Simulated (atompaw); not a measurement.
# A PAW (atompaw) potential for Cm, from input to tests

Aim: build the potential from the settings below, then test how well it stands in for the atom: scattering, ghost states and the plane-wave cutoff that it needs.

Method: atompaw 4.2.0.5, PBE, scalar-relativistic.

## (1) Starting point

Typed settings, in words:

```json
{
  "element": "curium (Cm, Z = 96)",
  "type": "PAW",
  "frozen core": "[Xe] 4f14 5d10",
  "valence charge": "18",
  "reference configuration": "5f7 6s2 6p6 6d1 7s2 7p0",
  "partial waves": "6s (bound): rc 1.75 bohr; 7s (bound): rc 3.00 bohr; 6p (bound): rc 2.80 bohr; 7p (bound, empty): rc 3.00 bohr; 6d (bound): rc 3.00 bohr; 6d channel at 1.8 Ry: rc 3.00 bohr; 5f (bound): rc 1.30 bohr; 5f channel at 4.9 Ry: rc 1.30 bohr",
  "local potential": "ultrasoft scheme with l = 4 at 0 Ry, radius 2.90 bohr",
  "core correction": "smooth core density matched at 1.95 bohr",
  "augmentation charge": "sinc compensation charge, radius 2.90 bohr; PAW radius 3.00 bohr; waves and projectors: custom polynom2 7 10 vanderbiltortho"
}
```

An earlier all-electron run gives the scale for the radii.

All-electron outer shells of the reference configuration (PBE, scalar-relativistic, ld1.x):

| shell | level (eV) | outermost node (bohr) | outermost maximum (bohr) |
| --- | --- | --- | --- |
| 5p | -247.49 | 0.38 | 0.65 |
| 5d | -121.04 | 0.40 | 0.73 |
| 6s | -56.05 | 0.72 | 1.23 |
| 6p | -25.95 | 0.82 | 1.49 |
| 5f | -6.80 | 0.40 | 0.91 |
| 7s | -4.53 | 1.60 | 3.23 |
| 6d | -2.01 | 0.98 | 2.25 |
| 7p | -1.11 | 2.06 | 4.82 |

## (2) Generation

File Cm.input:

```
Cm 96
GGA-PBE scalarrelativistic loggrid 2001 logderivrange -6 5 276
7 7 6 5 0 0
7 1 0
6 2 1
5 3 7
0 0 0
c
c
c
c
c
v
v
c
c
c
c
v
v
c
c
c
v
c
v
3
3.00 2.90 2.90 1.95
n
n
y
1.8
n
y
4.9
n
custom polynom2 7 10 vanderbiltortho sinc
4 0 ultrasoft
1.75
3.00
2.80
3.00
3.00
3.00
1.30
1.30
PWSCFOUT
UPFDX 0.0125d0 UPFXMIN -7.d0 UPFZMESH 96.d0
END
```

On the command line:

```sh
$ atompaw < Cm.input > Cm.log
```

The output, the file Cm (summary file):

```text
 Completed calculations for Cm (AE)

 Exchange-correlation type: GGA, Perdew-Burke-Ernzerhof

 Radial integration grid is logarithmic 
 r0 =   7.2470609E-05 h =   6.9571785E-03   n =      2001 rmax =   8.0000000E+01

 Scalar relativistic calculation

 AEatom converged in  40 iterations
   nz     =  96.00
   delta  =       1.883321763943E-15

 All Electron Orbital energies:         
  n  l      occupancy      energy
  1  0      2.0000000E+00 -9.4802905E+03
  2  0      2.0000000E+00 -1.8021927E+03
  3  0      2.0000000E+00 -4.6143840E+02
  4  0      2.0000000E+00 -1.2071023E+02
  5  0      2.0000000E+00 -2.7512302E+01
  6  0      2.0000000E+00 -4.1197810E+00
  7  0      2.0000000E+00 -3.3271247E-01
  2  1      6.0000000E+00 -1.4717733E+03
  3  1      6.0000000E+00 -3.7073487E+02
  4  1      6.0000000E+00 -9.1163592E+01
  5  1      6.0000000E+00 -1.8190358E+01
  6  1      6.0000000E+00 -1.9072927E+00
  7  1      0.0000000E+00 -8.1756462E-02
  3  2      1.0000000E+01 -2.9766540E+02
  4  2      1.0000000E+01 -6.3372872E+01
  5  2      1.0000000E+01 -8.8965289E+00
  6  2      1.0000000E+00 -1.4749903E-01
  4  3      1.4000000E+01 -3.4567347E+01
  5  3      7.0000000E+00 -4.9976297E-01

 Total energy
   Total                    :   -62451.32675695233775

 ---
 Completed calculations for Cm (SC)

 Exchange-correlation type: GGA, Perdew-Burke-Ernzerhof

 Radial integration grid is logarithmic 
 r0 =   7.2470609E-05 h =   6.9571785E-03   n =      2001 rmax =   8.0000000E+01

 Scalar relativistic calculation

 SCatom converged in   4 iterations
   nz     =  96.00
   delta  =       7.713101389596E-16

 Valence Electron Orbital energies:         
  n  l      occupancy      energy
   6  0      2.0000000E+00 -4.1197810E+00
   7  0      2.0000000E+00 -3.3271247E-01
   6  1      6.0000000E+00 -1.9072927E+00
   7  1      0.0000000E+00 -8.1756462E-02
   6  2      1.0000000E+00 -1.4749903E-01
   5  3      7.0000000E+00 -4.9976296E-01

 Total energy
   Total                    :   -62451.32675689079042
   Valence                  :    -1181.12206683076374

 PAW parameters: 
       lmax =            3
         rc =    3.0197452301138257     
        irc =         1530
   rc_shape =    2.9165042513776771     
    rc_vloc =    2.9165042513776771     
    rc_core =    1.9617059089467186     
   Vloc: Non norm-conserving form with l= 4;e=   0.0000E+00
   Projector type: improved polynomial pseudization + Vanderbilt ortho.
   Sinc^2 compensation charge shape zeroed at   2.9165E+00

 Number of basis functions     8
 No.   n  nodes  l      Energy         Cp coeff         Occ
  1    6    5    0   -0.4119781E+01 -0.1048211E+01  0.2000000E+01
  2    7    6    0   -0.3327125E+00  0.3666765E+01  0.2000000E+01
  3    6    4    1   -0.1907293E+01  0.1420438E+02  0.6000000E+01
  4    7    5    1   -0.8175646E-01 -0.1040495E+03  0.0000000E+00
  5    6    3    2   -0.1474990E+00  0.2582985E+01  0.1000000E+01
  6  999    4    2    0.1800000E+01 -0.8121771E+00  0.0000000E+00
  7    5    1    3   -0.4997630E+00 -0.1956969E+00  0.7000000E+01
  8  999    2    3    0.4900000E+01 -0.1119111E+01  0.0000000E+00

 Eigenvalues of overlap operator (in the basis of projectors):
    1        2.06724663E-01
    2        1.81495317E+00
    3        2.52203617E+00
    4        3.10518367E+00
    5        1.95034125E+01
    6        3.68831219E+02
    7        1.57925282E+03
    8        3.56173382E+05

 Orbital leakage outside PAW augmentation regions
   orb  is_core?  %out_of_sphere
   1 0    T           0.00
   2 0    T           0.00
   3 0    T          -0.00
   4 0    T           0.00
   5 0    T           0.00
   6 0    F           0.20
   7 0    F          71.25
   2 1    T           0.00
   3 1    T           0.00
   4 1    T           0.00
   5 1    T           0.00
   6 1    F           2.52
   7 1    F          94.70
   3 2    T          -0.00
   4 2    T           0.00
   5 2    T           0.00
   6 2    F          46.09
   4 3    T           0.00
   5 3    F           1.50

 Summary of PAW energies
   Total valence energy     :  -1181.12276284940162
   Smooth energy            :     30.49084357339057
   One center               :  -1211.61360642279215
   Smooth kinetic           :     44.26429759526445
   Vloc energy              :     -4.97200741311748
   Smooth exch-corr         :    -11.17868354190015
   One-center xc            :  -1008.80704835745223
```

It took 11 s on 1 thread of Intel Xeon 6975P-C, shared host.

Partial waves on a coarse radial grid (AE all-electron, PS pseudo):

```
r (bohr)    6d AE   6d PS    7p AE   7p PS
   0.115  -0.0774  0.0001   0.0502  0.0001
   0.231   0.1581  0.0007  -0.0715  0.0003
   0.346   0.0705  0.0024  -0.0167  0.0007
   0.462  -0.1278  0.0057   0.0826  0.0013
   0.577  -0.2420  0.0112   0.1083  0.0022
   0.692  -0.2454  0.0193   0.0670  0.0033
   0.808  -0.1707  0.0307  -0.0045  0.0048
   0.923  -0.0588  0.0456  -0.0753  0.0066
   1.038   0.0629  0.0647  -0.1310  0.0090
   1.154   0.1795  0.0884  -0.1667  0.0120
   1.269   0.2812  0.1167  -0.1822  0.0158
   1.385   0.3671  0.1500  -0.1807  0.0205
   1.500   0.4356  0.1877  -0.1657  0.0263
   1.615   0.4887  0.2296  -0.1409  0.0335
   1.731   0.5288  0.2754  -0.1088  0.0422
   1.846   0.5571  0.3231  -0.0726  0.0528
   1.962   0.5761  0.3720  -0.0337  0.0656
   2.077   0.5872  0.4193   0.0060  0.0806
   2.192   0.5921  0.4631   0.0455  0.0983
   2.308   0.5921  0.5012   0.0844  0.1188
   2.423   0.5883  0.5307   0.1216  0.1418
   2.538   0.5815  0.5503   0.1570  0.1672
   2.654   0.5723  0.5590   0.1906  0.1947
   2.769   0.5615  0.5577   0.2218  0.2228
   2.885   0.5492  0.5488   0.2509  0.2511
   3.000   0.5362  0.5362   0.2776  0.2776
```

## (3) Scattering by logarithmic derivatives

Taken from the files of the generation run. The phase is arctan(r·u′/u) with u = r·R, unwrapped, with energies in Ry. A pole is an energy at which the radial function vanishes at the test radius. The pseudo phase is shifted by a multiple of π to meet the all-electron one at the reference energy. Levels narrower than the energy grid can be missing from the poles. The last column is the largest difference on the grid between −1 and +1 Ry.

| channel | radius (bohr) | reference (Ry) | poles AE | poles PS | energies with phases within 0.05 rad (Ry) | largest difference near zero (rad) |
| --- | --- | --- | --- | --- | --- | --- |
| s | 3.02 | -0.33 | -4.09, 2.01 | -4.09, 1.71 | below 2.1 | 0.019 |
| p | 3.02 | -0.08 | -1.75, 3.82 | -1.75, 2.77 | below 0.7 | 0.148 |
| d | 3.02 | -0.15 | 0.74 | 0.74 | below 3.0 | 0.002 |
| f | 3.02 | -0.50 | -0.44, 3.70 | -0.44, 3.70 | the whole range | 0.012 |

Phases (rad) along the scan:

```
E (Ry)    p AE    p PS    d AE    d PS
 -6.00   1.426   1.423   1.433   1.434
 -5.52   1.418   1.415   1.427   1.428
 -5.04   1.409   1.406   1.419   1.421
 -4.56   1.398   1.395   1.411   1.412
 -4.08   1.384   1.381   1.401   1.402
 -3.60   1.365   1.361   1.389   1.390
 -3.12   1.336   1.332   1.373   1.375
 -2.64   1.276   1.271   1.353   1.354
 -2.16   0.913   0.903   1.325   1.326
 -1.68  -1.618  -1.620   1.281   1.282
 -1.20  -1.757  -1.759   1.200   1.201
 -0.72  -1.834  -1.835   0.989   0.990
 -0.24  -1.930  -1.930  -0.176  -0.176
  0.24  -2.104  -2.107  -1.343  -1.343
  0.72  -2.574  -2.625  -1.567  -1.566
  1.20  -3.690  -3.874  -1.672  -1.671
  1.68  -4.289  -4.411  -1.760  -1.760
  2.16  -4.494  -4.594  -1.878  -1.877
  2.64  -4.593  -4.692  -2.119  -2.112
  3.12  -4.653  -4.763  -2.922  -2.855
  3.60  -4.696  -4.832  -4.059  -3.994
  4.08  -4.731  -4.918  -4.404  -4.370
  4.56  -4.763  -5.062  -4.535  -4.511
```

## (4) Plane-wave convergence, by spherical Bessel functions

A separate test, outside the generator: the pseudo-atom's Hamiltonian at the reference potential is diagonalised in spherical Bessel functions j_l(qr) that vanish at 20 bohr, with q² up to the cutoff.

Even at 400 Ry the basis misses an occupied level by 23 mRy, so no cutoffs are read. The ghost test is not conclusive.

## (5) What came out

```
                                                quantity                                              value
                                                 cutoffs                                     not determined
                                            bound ghosts                                     not determined
largest phase difference near zero energy, channels read                                          0.148 rad
         lowest eigenvalue of the overlap (Bessel basis)                                          0.343 (s)
        share of valence orbitals outside the PAW sphere  6s 0 %, 7s 71 %, 6p 3 %, 7p 95 %, 6d 46 %, 5f 2 %
                                                UPF file                                            written
```

What this shows: Even at 400 Ry the basis misses an occupied level by 23 mRy, so no cutoffs are read. Ghosts could not be judged. Near zero energy the largest phase difference is 0.15 rad, in the p channel.
